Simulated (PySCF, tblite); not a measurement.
# C4H4O2: Lewis adducts, NMR shifts

Aim: compute the Lewis adducts, NMR shifts of C4H4O2 (`O=C1CCC1=O`).

Computed with tblite 0.8.0 and PySCF 2.14.0 and routines of our own; the level stands in each step. Atoms count from 0.

### Step 1. The system as given

10 atoms, charge 0, multiplicity 1; geometry from: start built from the parent or by distance geometry.

### Step 2. Optimising the geometry with GFN2-xTB

The job: settings as JSON, then the geometry in Å.

```
{"job": {"kind": "relax", "xc": "GFN2-xTB", "basis": "xTB"}, "charge": 0, "multiplicity": 1}
O      2.299700     0.194000     0.638000
C      1.121500     0.108500     0.295600
C      0.080600     0.865400    -0.477300
C     -0.952900    -0.240500    -0.189700
C      0.147200    -0.996900     0.631700
O      0.293600    -2.004100     1.242500
H     -0.185900     1.851700    -0.059600
H      0.320200     0.998600    -1.534400
H     -1.296400    -0.813900    -1.044600
H     -1.809800     0.046500     0.452700
```

The run is started by

```console
$ OMP_NUM_THREADS=1 python redox_run.py task.json out
```

One launch serves the whole session: the jobs run in the order shown.

Standard output:

```text
step      E/eV     max force
  0    -508.00377    3.051
  1    -508.01743    4.125
  2    -508.11314    0.640
  3    -508.12986    0.670
  4    -508.16672    0.852
  5    -508.18191    0.441
  6    -508.19216    0.238
  7    -508.19497    0.150
  8    -508.19599    0.086
  9    -508.19663    0.084
 10    -508.19690    0.052
 11    -508.19711    0.031
 12    -508.19720    0.022
 13    -508.19723    0.012
 14    -508.19724    0.009
```

Step by step:

| step | energy from step 0 (eV) | largest force (eV/Å) |
| --- | --- | --- |
| 0 | 0.0000 | 3.0514 |
| 1 | -0.0137 | 4.1255 |
| 2 | -0.1094 | 0.6405 |
| 3 | -0.1261 | 0.6704 |
| 4 | -0.1630 | 0.8521 |
| 5 | -0.1781 | 0.4415 |
| 6 | -0.1884 | 0.2378 |
| 7 | -0.1912 | 0.1504 |
| 8 | -0.1922 | 0.0863 |
| 9 | -0.1929 | 0.0839 |
| 10 | -0.1931 | 0.0520 |
| 11 | -0.1933 | 0.0309 |
| 12 | -0.1934 | 0.0225 |
| 13 | -0.1935 | 0.0120 |
| 14 | -0.1935 | 0.0087 |

Close pairs (by a distance rule), those that changed most:

```
 bond  before (Å)  after (Å)  change (Å)
C3–C4       1.568      1.522      -0.046
O0–C1       1.230      1.193      -0.037
C1–C4       1.511      1.541      +0.029
C1–C2       1.501      1.522      +0.021
C3–H9       1.109      1.088      -0.020
C2–H6       1.104      1.088      -0.016
C4–O5       1.187      1.193      +0.006
C2–H7       1.092      1.088      -0.004
```

The end geometry stands in the next job.

### Step 3. Harmonic vibrations with GFN2-xTB

The job: settings as JSON, then the geometry in Å.

```
{"job": {"kind": "ir", "xc": "GFN2-xTB", "basis": "xTB"}, "charge": 0, "multiplicity": 1}
O      2.298186     0.312944     0.570099
C      1.150833     0.110926     0.313896
C      0.081718     0.858610    -0.469542
C     -0.928199    -0.261458    -0.162193
C      0.139203    -1.008732     0.624325
O      0.170358    -2.037656     1.226991
H     -0.155972     1.833304    -0.048296
H      0.334850     0.988669    -1.519838
H     -1.289873    -0.817195    -1.025110
H     -1.783339     0.029896     0.444612
```

Standard output:

```text
mode    cm-1     km/mol
  1      48.2      0.00
  2     267.8     11.68
  3     318.9      9.28
  4     482.3      0.00
  5     547.1     13.29
  6     693.8     16.39
  7     704.8     22.66
  8     785.0      1.72
  9     960.6      1.88
 10     974.1      0.10
 11     976.7     40.64
 12    1010.9     53.45
 13    1077.1     89.39
 14    1142.4      0.00
 15    1200.6      3.13
 16    1206.9      0.25
 17    1406.6      6.06
 18    1428.2     38.97
 19    1843.4    214.05
 20    1855.4    389.96
 21    3006.0      0.03
 22    3019.0      8.23
 23    3021.6      9.81
 24    3024.1      1.83
ZPE 185.430  H(298)-E 202.414  G(298)-E 110.924 kJ/mol  S 306.86 J/(mol K)
```

The strongest bands and the atoms that carry them (share of the mass-weighted mode):

| cm⁻¹ | km/mol | atoms |
| --- | --- | --- |
| 694 | 16.4 | C3 19 %, C2 19 %, O0 15 %, O5 15 % |
| 705 | 22.7 | H8 21 %, H6 21 %, H9 21 %, H7 21 % |
| 977 | 40.6 | C4 24 %, C1 24 %, C3 16 %, C2 16 % |
| 1011 | 53.5 | C3 21 %, C2 21 %, C1 15 %, C4 15 % |
| 1077 | 89.4 | C2 21 %, C3 21 %, C1 20 %, C4 20 % |
| 1428 | 39.0 | H8 22 %, H9 22 %, H7 22 %, H6 22 % |
| 1843 | 214.1 | C4 32 %, C1 32 %, O5 18 %, O0 18 % |
| 1855 | 390.0 | C1 32 %, C4 32 %, O0 18 %, O5 18 % |

### Step 4. Optimising the geometry at PBE0-D3(BJ)/ma-def2-SVP

Settings changed since step 3:

```diff
@@ -1,2 +1,2 @@
-{"job": {"kind": "ir", "xc": "GFN2-xTB", "basis": "xTB"}, "charge": 0, "multiplicity": 1}
+{"job": {"xc": "PBE0", "basis": "ma-def2-SVP", "d3": "d3bj", "grid": 1, "kind": "geom"}, "charge": 0, "multiplicity": 1}
 O      2.298186     0.312944     0.570099
```

Standard output:

```text
step   0  E = -304.68509593  max force = 0.013248
step   1  E = -304.68600463  max force = 0.002039
step   2  E = -304.68602830  max force = 0.000387
step   3  E = -304.68603040  max force = 0.000778
step   4  E = -304.68603623  max force = 0.001155
step   5  E = -304.68604146  max force = 0.000424
optimisation converged
```

Run time: 30 s. Hardware: 1 thread of Arm Neoverse V2, shared host; peak memory 0.47 GiB.

Step by step:

| step | energy from step 0 (eV) | largest force component (eV/Å) |
| --- | --- | --- |
| 0 | 0.0000 | 0.6812 |
| 1 | -0.0247 | 0.1048 |
| 2 | -0.0254 | 0.0199 |
| 3 | -0.0254 | 0.0400 |
| 4 | -0.0256 | 0.0594 |
| 5 | -0.0257 | 0.0218 |

Close pairs (by a distance rule), those that changed most:

| bond | before (Å) | after (Å) | change (Å) |
| --- | --- | --- | --- |
| C1–C4 | 1.541 | 1.570 | +0.030 |
| C3–C4 | 1.522 | 1.535 | +0.013 |
| C1–C2 | 1.522 | 1.535 | +0.013 |
| C2–H7 | 1.088 | 1.101 | +0.012 |
| C3–H9 | 1.088 | 1.101 | +0.012 |
| C2–H6 | 1.088 | 1.100 | +0.012 |
| C3–H8 | 1.088 | 1.100 | +0.012 |
| C2–C3 | 1.539 | 1.544 | +0.004 |

The next job starts from the end point, and lists it.

```
                         at the end point                value
  point group (found at 0.08 Å tolerance)                   C2
rotational constants (GHz, main isotopes)  5.376, 4.090, 2.394
                        dipole moment (D)                 4.14
```

### Step 5. Harmonic vibrations (C₄H₄O₂): PBE0-D3(BJ)/ma-def2-SVP

The job: settings as JSON, then the geometry in Å.

```
{"job": {"xc": "PBE0", "basis": "ma-def2-SVP", "d3": "d3bj", "grid": 2, "kind": "hessian"}, "charge": 0, "multiplicity": 1}
O      2.289808     0.494942     0.524942
C      1.161968     0.203484     0.281090
C      0.000581     0.868773    -0.470754
C     -0.918835    -0.324491    -0.134011
C      0.232892    -1.020285     0.605378
O      0.368177    -2.054189     1.178988
H     -0.287829     1.839887    -0.041493
H      0.220899     1.015232    -1.539079
H     -1.292782    -0.905708    -0.990187
H     -1.768707    -0.100567     0.528459
```

Standard output:

```text
coarse grid: 9000 points
cycle   1  E = -304.4293943366  dE =  1.056e+00  |g| = 9.796e-01  |ddm| = 4.830e+00
cycle   2  E = -303.5221357428  dE =  9.073e-01  |g| = 2.399e+00  |ddm| = 5.202e+00
cycle   3  E = -304.6244298839  dE = -1.102e+00  |g| = 1.352e-01  |ddm| = 3.939e+00
cycle   4  E = -304.6275375761  dE = -3.108e-03  |g| = 7.979e-02  |ddm| = 2.567e-01
cycle   5  E = -304.6290473922  dE = -1.510e-03  |g| = 1.185e-02  |ddm| = 1.156e-01
cycle   6  E = -304.6290768752  dE = -2.948e-05  |g| = 4.022e-03  |ddm| = 1.996e-02
cycle   7  E = -304.6290805029  dE = -3.628e-06  |g| = 6.915e-04  |ddm| = 7.543e-03
final grid: 88736 points
cycle   8  E = -304.6860019396  dE =  7.807e-06  |g| = 1.412e-02  |ddm| = 8.528e-02
cycle   9  E = -304.6858466446  dE =  1.553e-04  |g| = 3.155e-02  |ddm| = 5.229e-02
cycle  10  E = -304.6860408234  dE = -1.942e-04  |g| = 1.105e-03  |ddm| = 3.915e-02
cycle  11  E = -304.6860411024  dE = -2.791e-07  |g| = 1.463e-04  |ddm| = 1.335e-03
cycle  12  E = -304.6860411080  dE = -5.583e-09  |g| = 4.211e-05  |ddm| = 3.417e-04
cycle  13  E = -304.6860411084  dE = -3.556e-10  |g| = 2.251e-05  |ddm| = 9.362e-05
cycle  14  E = -304.6860411084  dE = -8.981e-11  |g| = 1.009e-05  |ddm| = 3.833e-05
cycle  15  E = -304.6860411085  dE = -2.296e-11  |g| = 1.157e-06  |ddm| = 1.581e-05
converged SCF energy = -304.6860411085

mode    cm-1
  1      81.4
  2     288.8
  3     296.9
  4     496.2
  5     539.2
  6     677.7
  7     722.5
  8     734.7
  9     965.6
 10     971.9
 11    1003.6
 12    1035.3
 13    1091.9
 14    1201.8
 15    1204.0
 16    1230.6
 17    1394.9
 18    1419.3
 19    1921.3
 20    1954.8
 21    3097.4
 22    3102.9
 23    3160.3
 24    3170.2
ZPE 189.986  H(298)-E 206.780  G(298)-E 115.696 kJ/mol  S 305.50 J/(mol K)
```

Run time: 3.8 min. Hardware: 1 thread of Arm Neoverse V2, shared host; peak memory 1.8 GiB.

Zero-point energy 189.99 kJ/mol (xTB gave 185.43).

### Step 6. Single point (C₄H₄O₂): wB97X-D3(BJ)/ma-def2-TZVP

Geometry: PBE0-D3(BJ)/ma-def2-SVP.

Settings changed since step 5:

```diff
@@ -1,2 +1,2 @@
-{"job": {"xc": "PBE0", "basis": "ma-def2-SVP", "d3": "d3bj", "grid": 2, "kind": "hessian"}, "charge": 0, "multiplicity": 1}
+{"job": {"kind": "sp", "xc": "wB97X", "basis": "ma-def2-TZVP", "d3": "d3bj", "grid": 2}, "charge": 0, "multiplicity": 1}
 O      2.289808     0.494942     0.524942
```

Standard output:

```text
coarse grid: 9000 points
cycle   1  E = -305.1984467900  dE =  1.323e+00  |g| = 1.117e+00  |ddm| = 2.697e+00
cycle   2  E = -304.8255726815  dE =  3.729e-01  |g| = 1.912e+00  |ddm| = 1.934e+00
cycle   3  E = -305.4538421270  dE = -6.283e-01  |g| = 7.009e-02  |ddm| = 1.140e+00
cycle   4  E = -305.4550301090  dE = -1.188e-03  |g| = 3.449e-02  |ddm| = 1.026e-01
cycle   5  E = -305.4553664314  dE = -3.363e-04  |g| = 1.047e-02  |ddm| = 4.834e-02
cycle   6  E = -305.4554108608  dE = -4.443e-05  |g| = 2.904e-03  |ddm| = 1.941e-02
cycle   7  E = -305.4554164158  dE = -5.555e-06  |g| = 9.800e-04  |ddm| = 1.032e-02
final grid: 88736 points
cycle   8  E = -305.4500050685  dE = -3.968e-05  |g| = 6.583e-03  |ddm| = 1.026e-01
cycle   9  E = -305.4499975139  dE =  7.555e-06  |g| = 9.385e-03  |ddm| = 9.339e-03
cycle  10  E = -305.4500121770  dE = -1.466e-05  |g| = 3.526e-04  |ddm| = 5.219e-03
cycle  11  E = -305.4500122031  dE = -2.608e-08  |g| = 1.521e-04  |ddm| = 5.392e-04
cycle  12  E = -305.4500122087  dE = -5.619e-09  |g| = 2.419e-05  |ddm| = 1.613e-04
converged SCF energy = -305.4500122087
```

It took 12 s on 1 thread of Arm Neoverse V2, shared host; peak memory 0.96 GiB.

### Step 7. Relaxing the molecule with GFN2-xTB

This step treats C4H5O2−, `O=C1CC[C@H]1[O-]`.

The job: settings as JSON, then the geometry in Å.

```
{"job": {"kind": "relax", "xc": "GFN2-xTB", "basis": "xTB"}, "charge": -1, "multiplicity": 1}
O      2.306100     0.488800     0.519700
C      1.151200     0.212100     0.258100
C      0.018000     0.861200    -0.467600
C     -0.921300    -0.309900    -0.154600
C      0.229700    -1.024100     0.616700
O      0.357200    -2.055900     1.170200
H     -0.287400     1.845700    -0.052500
H      0.232300     1.024200    -1.534100
H     -1.283800    -0.912500    -0.991400
H     -1.778100    -0.103200     0.533800
H      0.155100    -0.666700     1.639000
```

Standard output:

```text
step      E/eV     max force
  0    -525.05487   14.621
  1    -526.11046    7.077
  2    -526.67018    4.113
  3    -527.16734    2.581
  4    -527.37433    1.615
  5    -527.54624    0.922
  6    -527.57757    0.664
  7    -527.61538    0.376
  8    -527.62408    0.301
  9    -527.63745    0.270
 10    -527.64409    0.274
 11    -527.65030    0.224
 12    -527.65496    0.210
 13    -527.65878    0.168
 14    -527.66165    0.185
 15    -527.66453    0.158
 16    -527.66701    0.152
 17    -527.66862    0.104
 18    -527.66944    0.063
 19    -527.66986    0.051
 20    -527.67017    0.060
 21    -527.67045    0.049
 22    -527.67071    0.047
 23    -527.67097    0.044
 24    -527.67118    0.057
 25    -527.67136    0.057
 26    -527.67157    0.044
 27    -527.67184    0.042
 28    -527.67215    0.045
 29    -527.67242    0.041
 30    -527.67258    0.032
 31    -527.67267    0.027
 32    -527.67276    0.029
 33    -527.67287    0.037
 34    -527.67305    0.039
 35    -527.67332    0.054
 36    -527.67368    0.060
 37    -527.67409    0.078
 38    -527.67451    0.078
 39    -527.67495    0.065
 40    -527.67542    0.058
 41    -527.67591    0.061
 42    -527.67637    0.147
 43    -527.67544    0.412
 44    -527.67696    0.084
 45    -527.67716    0.068
 46    -527.67743    0.032
 47    -527.67748    0.032
 48    -527.67759    0.026
 49    -527.67764    0.025
 50    -527.67771    0.030
 51    -527.67776    0.031
 52    -527.67782    0.031
 53    -527.67788    0.024
 54    -527.67793    0.021
 55    -527.67795    0.021
 56    -527.67797    0.028
 57    -527.67799    0.015
 58    -527.67801    0.012
 59    -527.67803    0.015
 60    -527.67805    0.010
 61    -527.67806    0.009
```

Along the way: (not every step is listed)

```csv
step,energy from step 0 (eV),largest force (eV/Å)
0,0.0000,14.6212
1,-1.0556,7.0773
2,-1.6153,4.1128
3,-2.1125,2.5815
4,-2.3195,1.6149
5,-2.4914,0.9221
6,-2.5227,0.6637
7,-2.5605,0.3760
8,-2.5692,0.3012
12,-2.6001,0.2096
16,-2.6121,0.1517
20,-2.6153,0.0597
24,-2.6163,0.0574
28,-2.6173,0.0455
32,-2.6179,0.0285
36,-2.6188,0.0596
40,-2.6205,0.0578
44,-2.6221,0.0842
48,-2.6227,0.0256
52,-2.6229,0.0309
56,-2.6231,0.0282
57,-2.6231,0.0150
58,-2.6231,0.0124
59,-2.6232,0.0151
60,-2.6232,0.0102
61,-2.6232,0.0092
```

Distances of close pairs at the start and the end, largest changes first:

```
  bond  before (Å)  after (Å)  change (Å)
 C4–O5       1.178      1.280      +0.102
C4–H10       1.086      1.153      +0.068
 C3–C4       1.559      1.625      +0.067
 C1–C2       1.494      1.529      +0.035
 C1–C4       1.583      1.554      -0.030
 C3–H9       1.118      1.090      -0.028
 C2–H6       1.111      1.092      -0.019
 C2–C3       1.534      1.525      -0.008
```

The end geometry stands in the next job.

### Step 8. Vibrational analysis with GFN2-xTB

The job: settings as JSON, then the geometry in Å.

```
{"job": {"kind": "ir", "xc": "GFN2-xTB", "basis": "xTB"}, "charge": -1, "multiplicity": 1}
O      2.348703     0.272330     0.083810
C      1.154233     0.135393     0.255463
C     -0.000054     0.879778    -0.417217
C     -0.899155    -0.320617    -0.138270
C      0.200378    -0.903047     0.907522
O      0.456072    -2.153934     1.001505
H     -0.286651     1.778552     0.133034
H      0.163252     1.146043    -1.464289
H     -0.991052    -0.985692    -0.994282
H     -1.886029    -0.108461     0.273374
H     -0.080687    -0.380619     1.896619
```

Standard output:

```text
mode    cm-1     km/mol
  1      61.5      4.33
  2     157.0      4.92
  3     343.1      9.45
  4     458.1      6.06
  5     559.0      7.36
  6     647.2     11.50
  7     723.7      5.36
  8     762.2     68.71
  9     782.7      7.11
 10     940.8     26.36
 11     971.1     20.73
 12     996.3     62.27
 13    1050.9     11.85
 14    1151.1      7.20
 15    1165.6     22.12
 16    1177.7      4.75
 17    1199.7      2.16
 18    1314.4      8.09
 19    1356.0    489.67
 20    1449.6      3.67
 21    1482.5      4.16
 22    1749.9    634.53
 23    2172.2    454.78
 24    2932.8     48.05
 25    2948.5     90.10
 26    2962.7    135.37
 27    3009.3     76.33
ZPE 206.508  H(298)-E 224.111  G(298)-E 129.524 kJ/mol  S 317.24 J/(mol K)
```

Which atoms move in the most intense modes:

```csv
cm⁻¹,km/mol,atoms
762,68.7,"C4 45 %, C3 28 %"
996,62.3,"C1 45 %, H7 18 %, C2 13 %, C3 12 %"
1356,489.7,"C4 64 %, O5 29 %"
1750,634.5,"C1 64 %, O0 35 %"
2172,454.8,H10 95 %
2948,90.1,"H6 47 %, H7 32 %, H9 17 %"
2963,135.4,"H9 72 %, H6 20 %"
3009,76.3,H8 91 %
```

### Step 9. Relaxing the molecule at PBE0-D3(BJ)/ma-def2-SVP

This step treats C₄H₅O₂−, `O=C1CC[C@H]1[O-]`.

Settings changed since step 8:

```diff
@@ -1,2 +1,2 @@
-{"job": {"kind": "ir", "xc": "GFN2-xTB", "basis": "xTB"}, "charge": -1, "multiplicity": 1}
+{"job": {"xc": "PBE0", "basis": "ma-def2-SVP", "d3": "d3bj", "grid": 1, "kind": "geom"}, "charge": -1, "multiplicity": 1}
 O      2.348703     0.272330     0.083810
```

Standard output:

```text
step   0  E = -305.31014076  max force = 0.013109
step   1  E = -305.31065096  max force = 0.006606
step   2  E = -305.31115024  max force = 0.005612
step   3  E = -305.31157367  max force = 0.005120
step   4  E = -305.31182374  max force = 0.002884
step   5  E = -305.31198340  max force = 0.002276
step   6  E = -305.31208283  max force = 0.002274
step   7  E = -305.31214959  max force = 0.001787
step   8  E = -305.31218079  max force = 0.001447
step   9  E = -305.31219702  max force = 0.001028
step  10  E = -305.31220246  max force = 0.000646
step  11  E = -305.31220339  max force = 0.000203
optimisation converged
```

Wall time 68 s (1 thread of Arm Neoverse V2, shared host); peak memory 0.55 GiB.

Step by step:

| step | energy from step 0 (eV) | largest force component (eV/Å) |
| --- | --- | --- |
| 0 | 0.0000 | 0.6741 |
| 1 | -0.0139 | 0.3397 |
| 2 | -0.0275 | 0.2886 |
| 3 | -0.0390 | 0.2633 |
| 4 | -0.0458 | 0.1483 |
| 5 | -0.0501 | 0.1170 |
| 6 | -0.0528 | 0.1169 |
| 7 | -0.0547 | 0.0919 |
| 8 | -0.0555 | 0.0744 |
| 9 | -0.0560 | 0.0529 |
| 10 | -0.0561 | 0.0332 |
| 11 | -0.0561 | 0.0104 |

Close pairs (by a distance rule), those that changed most:

| bond | before (Å) | after (Å) | change (Å) |
| --- | --- | --- | --- |
| C1–C2 | 1.529 | 1.546 | +0.016 |
| C3–H8 | 1.088 | 1.102 | +0.014 |
| C3–C4 | 1.625 | 1.613 | -0.012 |
| C3–H9 | 1.090 | 1.101 | +0.011 |
| C2–H6 | 1.092 | 1.102 | +0.010 |
| C4–H10 | 1.153 | 1.163 | +0.009 |
| C2–H7 | 1.093 | 1.101 | +0.009 |
| C2–C3 | 1.525 | 1.534 | +0.008 |

The final coordinates are the input of the step that follows.

```
                         at the end point                value
  point group (found at 0.08 Å tolerance)                   C1
rotational constants (GHz, main isotopes)  5.148, 3.987, 2.420
```

### Step 10. Harmonic vibrations (C₄H₅O₂−, O=C1CC[C@H]1[O-], multiplicity 1): PBE0-D3(BJ)/ma-def2-SVP

The job: settings as JSON, then the geometry in Å.

```
{"job": {"xc": "PBE0", "basis": "ma-def2-SVP", "d3": "d3bj", "grid": 2, "kind": "hessian"}, "charge": -1, "multiplicity": 1}
O      2.334211     0.251129     0.276360
C      1.133718     0.132241     0.351244
C      0.009444     0.919389    -0.359568
C     -0.841503    -0.352014    -0.249985
C      0.140683    -0.930367     0.891480
O      0.371252    -2.178819     1.094683
H     -0.358802     1.778391     0.224679
H      0.285071     1.271136    -1.366026
H     -0.755669    -0.980785    -1.150897
H     -1.901154    -0.249916     0.030922
H     -0.240313    -0.315747     1.801845
```

Standard output:

```text
coarse grid: 9616 points
cycle   1  E = -304.9891397071  dE =  9.138e-01  |g| = 1.099e+00  |ddm| = 4.464e+00
cycle   2  E = -300.2634212755  dE =  4.726e+00  |g| = 3.361e+00  |ddm| = 1.268e+03
cycle   3  E = -305.0916202745  dE = -4.828e+00  |g| = 8.172e-01  |ddm| = 1.267e+03
cycle   4  E = -305.2420049558  dE = -1.504e-01  |g| = 2.272e-01  |ddm| = 3.927e+00
cycle   5  E = -305.2514701121  dE = -9.465e-03  |g| = 1.249e-01  |ddm| = 2.498e+00
cycle   6  E = -305.2547177516  dE = -3.248e-03  |g| = 3.343e-02  |ddm| = 1.069e+00
cycle   7  E = -305.2549717738  dE = -2.540e-04  |g| = 4.822e-03  |ddm| = 1.342e-01
cycle   8  E = -305.2549767524  dE = -4.979e-06  |g| = 1.754e-03  |ddm| = 4.184e-02
final grid: 94112 points
cycle   9  E = -305.3121789833  dE =  4.842e-06  |g| = 1.445e-02  |ddm| = 1.788e-01
cycle  10  E = -305.3120460477  dE =  1.329e-04  |g| = 2.973e-02  |ddm| = 2.490e-01
cycle  11  E = -305.3122195907  dE = -1.735e-04  |g| = 1.313e-03  |ddm| = 1.937e-01
cycle  12  E = -305.3122199641  dE = -3.734e-07  |g| = 2.408e-04  |ddm| = 4.825e-03
cycle  13  E = -305.3122199718  dE = -7.698e-09  |g| = 1.540e-04  |ddm| = 4.322e-03
cycle  14  E = -305.3122199767  dE = -4.924e-09  |g| = 2.245e-05  |ddm| = 1.909e-03
cycle  15  E = -305.3122199768  dE = -1.118e-10  |g| = 6.598e-06  |ddm| = 1.786e-04
cycle  16  E = -305.3122199769  dE = -1.103e-11  |g| = 1.780e-06  |ddm| = 2.742e-05
converged SCF energy = -305.3122199769

mode    cm-1
  1     126.3
  2     236.2
  3     343.2
  4     456.5
  5     552.0
  6     676.4
  7     693.0
  8     779.8
  9     814.1
 10     932.1
 11     968.7
 12    1005.4
 13    1049.0
 14    1151.0
 15    1161.4
 16    1185.0
 17    1200.8
 18    1288.3
 19    1408.7
 20    1449.2
 21    1456.4
 22    1839.3
 23    2433.0
 24    3060.2
 25    3071.5
 26    3127.4
 27    3140.7
ZPE 212.969  H(298)-E 229.887  G(298)-E 136.932 kJ/mol  S 311.77 J/(mol K)
```

Wall time 4.8 min (1 thread of Arm Neoverse V2, shared host); peak memory 1.9 GiB.

Zero-point energy 212.97 kJ/mol (xTB gave 206.51).

### Step 11. Single point (C4H5O2−, O=C1CC[C@H]1[O-], multiplicity 1): wB97X-D3(BJ)/ma-def2-TZVP

Geometry: PBE0-D3(BJ)/ma-def2-SVP.

Settings changed since step 10:

```diff
@@ -1,2 +1,2 @@
-{"job": {"xc": "PBE0", "basis": "ma-def2-SVP", "d3": "d3bj", "grid": 2, "kind": "hessian"}, "charge": -1, "multiplicity": 1}
+{"job": {"kind": "sp", "xc": "wB97X", "basis": "ma-def2-TZVP", "d3": "d3bj", "grid": 2}, "charge": -1, "multiplicity": 1}
 O      2.334211     0.251129     0.276360
```

Standard output:

```text
coarse grid: 9616 points
cycle   1  E = -305.7874925138  dE =  1.155e+00  |g| = 1.206e+00  |ddm| = 2.597e+00
cycle   2  E = -305.3471263301  dE =  4.404e-01  |g| = 1.989e+00  |ddm| = 1.071e+02
cycle   3  E = -306.0812436144  dE = -7.341e-01  |g| = 1.169e-01  |ddm| = 1.022e+02
cycle   4  E = -306.0832090301  dE = -1.965e-03  |g| = 8.898e-02  |ddm| = 1.084e+00
cycle   5  E = -306.0846656298  dE = -1.457e-03  |g| = 2.047e-02  |ddm| = 9.662e-01
cycle   6  E = -306.0847662319  dE = -1.006e-04  |g| = 6.846e-03  |ddm| = 2.462e-01
cycle   7  E = -306.0847861826  dE = -1.995e-05  |g| = 1.895e-03  |ddm| = 1.317e-01
cycle   8  E = -306.0847893311  dE = -3.149e-06  |g| = 6.760e-04  |ddm| = 2.315e-02
final grid: 94112 points
cycle   9  E = -306.0792572446  dE = -4.512e-05  |g| = 6.304e-03  |ddm| = 6.870e-02
cycle  10  E = -306.0792524437  dE =  4.801e-06  |g| = 8.279e-03  |ddm| = 3.226e-02
cycle  11  E = -306.0792637879  dE = -1.134e-05  |g| = 4.486e-04  |ddm| = 2.014e-02
cycle  12  E = -306.0792638570  dE = -6.908e-08  |g| = 1.915e-04  |ddm| = 1.571e-03
cycle  13  E = -306.0792638718  dE = -1.483e-08  |g| = 7.991e-05  |ddm| = 9.023e-04
cycle  14  E = -306.0792638774  dE = -5.621e-09  |g| = 4.684e-05  |ddm| = 5.564e-04
converged SCF energy = -306.0792638774
```

Run time: 15 s. Hardware: 1 thread of Arm Neoverse V2, shared host; peak memory 1 GiB.

[end of part 1 of 3]
